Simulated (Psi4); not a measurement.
# GeSiH5 (SMILES [SiH2][GeH3]) at U-wB97M-V/aug-cc-pVDZ

Aim: the energy change on altering one bond length of GeSiH5 at U-wB97M-V/aug-cc-pVDZ, from 2 runs. 

The calculation is run with Psi4 1.11.

1 further run of the same task is left out (set aside as unsound or not needed).

## 1. The molecule

GeSiH5: 7 atoms, total charge 0, spin state doublet. SMILES: `[SiH2][GeH3]`. The coordinates come from a PBE0-D4/def2-TZVP relaxation.

Bond lengths: Si1–Ge2 2.370 Å, Si1–H3 1.489 Å, Si1–H4 1.489 Å, Ge2–H5 1.537 Å, Ge2–H6 1.541 Å, Ge2–H7 1.537 Å. Angles: Si1–Ge2–H5 109.6°, Si1–Ge2–H6 112.0°, Si1–Ge2–H7 109.7°, Ge2–Si1–H3 113.4°, Ge2–Si1–H4 113.3°, H5–Ge2–H6 108.4°, H5–Ge2–H7 108.7°, H6–Ge2–H7 108.4°, H3–Si1–H4 109.6°.

## 2. The energy at U-wB97M-V/aug-cc-pVDZ

File calc.in:

```
memory 1600 mb

molecule mol {
  0 2
  Si
  Ge 1 R2
  H 1 R3 2 A3
  H 1 R4 3 A4 2 D4
  H 2 R5 1 A5 3 D5
  H 2 R6 5 A6 1 D6
  H 2 R7 5 A7 6 D7

  R2 = 2.370434
  R3 = 1.488921
  A3 = 113.39896
  R4 = 1.488941
  A4 = 109.62619
  D4 = -127.7742
  R5 = 1.536849
  A5 = 109.5778
  D5 = 177.91437
  R6 = 1.540932
  A6 = 108.40589
  D6 = -122.51351
  R7 = 1.536868
  A7 = 108.73572
  D7 = -117.61177
  symmetry c1
}

set globals {
  reference            uks
  puream               true
  e_convergence        1e-09
  d_convergence        1e-08
  scf_type             pk
  dft_radial_points    99
  dft_spherical_points 590
  maxiter              100
}

e_tot, wfn = energy("wb97m-v/aug-cc-pVDZ", return_wfn=True)
```

Run with:

```
psi4 -n 1 calc.in calc.out
```

calc.out:

```text
[...]
  Running in c1 symmetry.
[...]
  Nuclear repulsion =  161.873854972780038
[...]
  Multiplicity = 2
[...]
  Nalpha       = 26
  Nbeta        = 25
[...]
    Number of basis functions: 108
[...]
   @UKS iter   1: -2368.42390112964767   -3.04756e+00   1.16859e-02 ADIIS/DIIS
[...]
   @UKS iter  13: -2369.24598483451382   -2.27374e-12   3.51814e-09 DIIS
[...]
   @S^2 Observed:                7.516918500E-01
[...]
    Orbital Energies [Eh]
    ---------------------
    Alpha Occupied:
       1A   -399.386577     2A    -66.436010     3A    -50.113863
       4A    -44.519142     5A    -44.518800     6A    -44.518784
       7A     -6.422329     8A     -5.461180     9A     -4.556357
      10A     -4.555696    11A     -4.555636    12A     -3.779770
      13A     -3.773509    14A     -3.773295    15A     -1.346674
      16A     -1.346505    17A     -1.345940    18A     -1.343837
      19A     -1.343784    20A     -0.696839    21A     -0.616659
      22A     -0.462097    23A     -0.444100    24A     -0.429896
      25A     -0.393409    26A     -0.292190
    Alpha Virtual:
[...]
  @UKS Final Energy: -2369.24598483451382
   => Energetics <=
    Nuclear Repulsion Energy =            161.8738549727800375
    One-Electron Energy =               -3620.3916508397105645
    Two-Electron Energy =                1168.9413018356265184
    DFT Exchange-Correlation Energy =     -79.8807602405516946
    Empirical Dispersion Energy =           0.0000000000000000
    VV10 Nonlocal Energy =                  0.2112694373416097
    Total Energy =                      -2369.2459848345138198
[...]
 Multipole Moments:
 ------------------------------------------------------------------------------------
     Multipole            Electronic (a.u.)      Nuclear  (a.u.)        Total (a.u.)
 ------------------------------------------------------------------------------------
 L = 1.  Multiply by 2.5417464519 to convert [e a0] to [Debye]
 Dipole X            :         -1.0699890            1.0587725           -0.0112165
 Dipole Y            :         -0.5439443            0.5389918           -0.0049525
 Dipole Z            :          7.1826833           -7.1765990            0.0060844
 Magnitude           :                                                    0.0136878
[...]
```

Wall time 2.4 min (1 thread of AMD EPYC 9R45 (Zen 5), shared host); peak memory 0.95 GiB.

## 3. The distorted shape, same level

File geh5si_ase.py:

```python
import numpy as np
from ase.calculators.psi4 import Psi4
from ase import Atoms

a = Atoms(['Si', 'Ge', 'H', 'H', 'H', 'H', 'H'], positions=[
    [-0.134892, -1.321611, -0.358031],
    [0.248508, 1.016689, -0.292331],
    [0.173200, -2.103400, 1.133900],
    [-1.496592, -1.682711, -0.840031],
    [-0.003092, 1.619089, -1.683631],
    [-0.673992, 1.724889, 0.718569],
    [1.706708, 1.291089, 0.108069],
])
calc = Psi4(atoms=a, method='wb97m-v', basis='aug-cc-pVDZ', memory='1600MB', num_threads=1, charge=0, multiplicity=2, label='calc', reference='uks')
calc.psi4.set_options({'puream': True, 'e_convergence': 1e-09, 'd_convergence': 1e-08, 'scf_type': 'pk', 'dft_radial_points': 99, 'dft_spherical_points': 590, 'maxiter': 100})
a.calc = calc

print(f'energy: {a.get_potential_energy():.6f} eV')
```

Run with:

```
python geh5si_ase.py
```

calc.dat:

```text
[...]
  Running in c1 symmetry.
[...]
  Nuclear repulsion =  160.938796230269958
[...]
  Multiplicity = 2
[...]
  Nalpha       = 26
  Nbeta        = 25
[...]
    Number of basis functions: 108
[...]
   @UKS iter   1: -2368.40729198923691   -3.08637e+00   1.16989e-02 ADIIS/DIIS
[...]
   @UKS iter  13: -2369.23461378803495   -1.50067e-11   5.46573e-09 DIIS
[...]
   @S^2 Observed:                7.516303514E-01
[...]
    Orbital Energies [Eh]
    ---------------------
    Alpha Occupied:
       1A   -399.389354     2A    -66.449485     3A    -50.116626
       4A    -44.521941     5A    -44.521553     6A    -44.521532
       7A     -6.425103     8A     -5.471208     9A     -4.559246
      10A     -4.558418    11A     -4.558344    12A     -3.789779
      13A     -3.783780    14A     -3.783395    15A     -1.349433
      16A     -1.349242    17A     -1.348810    18A     -1.346601
      19A     -1.346521    20A     -0.696890    21A     -0.608179
      22A     -0.454422    23A     -0.446018    24A     -0.424867
      25A     -0.391457    26A     -0.294315
    Alpha Virtual:
[...]
  @UKS Final Energy: -2369.23461378803495
   => Energetics <=
    Nuclear Repulsion Energy =            160.9387962302699577
    One-Electron Energy =               -3618.3757401489565382
    Two-Electron Energy =                1167.8366443418929066
    DFT Exchange-Correlation Energy =     -79.8455688724128834
    Empirical Dispersion Energy =           0.0000000000000000
    VV10 Nonlocal Energy =                  0.2112546611720814
    Total Energy =                      -2369.2346137880349488
[...]
 Multipole Moments:
 ------------------------------------------------------------------------------------
     Multipole            Electronic (a.u.)      Nuclear  (a.u.)        Total (a.u.)
 ------------------------------------------------------------------------------------
 L = 1.  Multiply by 2.5417464519 to convert [e a0] to [Debye]
 Dipole X            :          1.9696597           -1.9840685           -0.0144088
 Dipole Y            :          7.1627068           -7.0606517            0.1020551
 Dipole Z            :         -0.9168628            0.8002329           -0.1166299
 Magnitude           :                                                    0.1556451
[...]
```

The script printed:

```text
energy: -64470.157658 eV
```

Wall time 2.4 min (1 thread of AMD EPYC 9R45 (Zen 5), shared host); peak memory 0.99 GiB.

## 4. Summary of results

Level: U-wB97M-V/aug-cc-pVDZ.

| quantity | value |
| --- | --- |
| first shape: total energy | -2369.24598 Eh |
| first shape: dipole moment | 0.03 D |
| first shape: HOMO energy (highest over α and β) | -7.95 eV |
| first shape: LUMO energy (lowest over α and β) | -1.18 eV |
| first shape: ⟨S²⟩ | 0.752 |
| distorted shape: total energy | -2369.23461 Eh |
| distorted shape: dipole moment | 0.40 D |
| distorted shape: HOMO energy (highest over α and β) | -8.01 eV |
| distorted shape: LUMO energy (lowest over α and β) | -1.26 eV |
| distorted shape: ⟨S²⟩ | 0.752 |
| energy change with the Si1–H3 bond stretched from 1.489 to 1.712 Å | 0.309 eV |

What this shows: With the Si1–H3 bond stretched from 1.489 to 1.712 Å the energy rises by 0.31 eV (7.1 kcal/mol). The first shape isn't relaxed at this level, so the change isn't measured from a minimum.
